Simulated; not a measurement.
A first try at energies of removing a hydrogen of C3H7FGe, SMILES F[CH]1C[CH2][GeH2]1, using the Python package of the program (0.2.0).

`bde_c3h7fge.py`
```python
"""Cost of removing each kind of hydrogen from C3H7FGe, fragments frozen."""

import dft as az


def energy_of(molecule, charge=0, unpaired=0):
    calc = (
        molecule.calculation()
        .basis(gaussian="cc-pVDZ")
        .functional("B3LYP")
        .hubbard("F", "p", u_eff=4.0)
    )
    if charge:
        calc = calc.charge(charge)
    if unpaired:
        calc = calc.spin("collinear", total=unpaired)
    return calc.run().report["free_energy_ev"]

def without(molecule, index):
    rest = az.Crystal.molecule()
    for i, site in enumerate(molecule.cartesian_sites):
        if i != index:
            rest = rest.atom(site.symbol, site.position_ang)
    return rest

geometry_ang = [
    ("F", (-0.3088, 2.1231, 0.5167)),
    ("C", (-0.1667, 1.0689, -0.3676)),
    ("C", (-1.146, -0.0634, -0.0604)),
    ("C", (-0.1077, -1.1155, 0.3274)),
    ("Ge", (1.4215, 0.0383, 0.0364)),
    ("H", (-0.2023, 1.3981, -1.4277)),
    ("H", (-1.7163, -0.3662, -0.9651)),
    ("H", (-1.8191, 0.1821, 0.7897)),
    ("H", (-0.1929, -1.4172, 1.3929)),
    ("H", (-0.1045, -1.9803, -0.3695)),
    ("H", (2.2332, -0.3425, -1.2277)),
    ("H", (2.1097, 0.4746, 1.3548)),
]
c3h7fge = az.Crystal.molecule()
for symbol, xyz in geometry_ang:
    c3h7fge = c3h7fge.atom(symbol, xyz)

whole = energy_of(c3h7fge, 0)
hydrogen = energy_of(az.Crystal.molecule().atom("H", (0, 0, 0)), 0, 1)
print(f"E(molecule) = {whole:.5f} eV, E(H) = {hydrogen:.5f} eV")
for index in [5, 7, 9]:
    radical = energy_of(without(c3h7fge, index), 0, 1)
    print(f"H{index}: homolysis {(radical + hydrogen - whole):.3f} eV")
```

`python bde_c3h7fge.py` gives:
```text
Traceback (most recent call last):
  File "bde_c3h7fge.py", line 44, in <module>
    whole = energy_of(c3h7fge, 0)
  File "bde_c3h7fge.py", line 17, in energy_of
    return calc.run().report["free_energy_ev"]
           ~~~~~~~~^^
  ...
dft.RefusalError: invalid value for `basis.gaussian`: such a run doesn't read hamiltonian.hubbard; remove what it names
```
(Library frames cut from the traceback.)

Find the fault and give the corrected script.

The fault: a Hubbard U isn't read in a Gaussian basis. The change:

The script, `bde_c3h7fge.py`:
```python
"""Cost of removing each kind of hydrogen from C3H7FGe, fragments frozen."""

import dft as az


def energy_of(molecule, charge=0, unpaired=0):
    calc = (
        molecule.calculation()
        .basis(gaussian="cc-pVDZ")
        .functional("B3LYP")
    )
    if charge:
        calc = calc.charge(charge)
    if unpaired:
        calc = calc.spin("collinear", total=unpaired)
    return calc.run().report["free_energy_ev"]

def without(molecule, index):
    rest = az.Crystal.molecule()
    for i, site in enumerate(molecule.cartesian_sites):
        if i != index:
            rest = rest.atom(site.symbol, site.position_ang)
    return rest

geometry_ang = [
    ("F", (-0.3088, 2.1231, 0.5167)),
    ("C", (-0.1667, 1.0689, -0.3676)),
    ("C", (-1.146, -0.0634, -0.0604)),
    ("C", (-0.1077, -1.1155, 0.3274)),
    ("Ge", (1.4215, 0.0383, 0.0364)),
    ("H", (-0.2023, 1.3981, -1.4277)),
    ("H", (-1.7163, -0.3662, -0.9651)),
    ("H", (-1.8191, 0.1821, 0.7897)),
    ("H", (-0.1929, -1.4172, 1.3929)),
    ("H", (-0.1045, -1.9803, -0.3695)),
    ("H", (2.2332, -0.3425, -1.2277)),
    ("H", (2.1097, 0.4746, 1.3548)),
]
c3h7fge = az.Crystal.molecule()
for symbol, xyz in geometry_ang:
    c3h7fge = c3h7fge.atom(symbol, xyz)

whole = energy_of(c3h7fge, 0)
hydrogen = energy_of(az.Crystal.molecule().atom("H", (0, 0, 0)), 0, 1)
print(f"E(molecule) = {whole:.5f} eV, E(H) = {hydrogen:.5f} eV")
for index in [5, 7, 9]:
    radical = energy_of(without(c3h7fge, index), 0, 1)
    print(f"H{index}: homolysis {(radical + hydrogen - whole):.3f} eV")
```

After the fix:

Running `python bde_c3h7fge.py` prints:
```text
E(molecule) = -62459.27468 eV, E(H) = -13.63992 eV
H5: homolysis 4.257 eV
H7: homolysis 4.800 eV
H9: homolysis 4.657 eV
```

Reading the output:
- Total energies depend on the basis set; only differences at equal settings carry meaning.
- The geometry is a force-field or estimated start, not a minimum of this method, and the basis set is short of its limit. All parts are taken at fixed geometry, without zero-point energy.
- b3lyp holds the VWN-RPA fit, as in Gaussian; the form of ORCA and Turbomole is b3lyp5.
- Hardware and time: 38 s on 1 thread of Arm Neoverse V1, with other jobs on the host, peak memory 0.43 GiB.
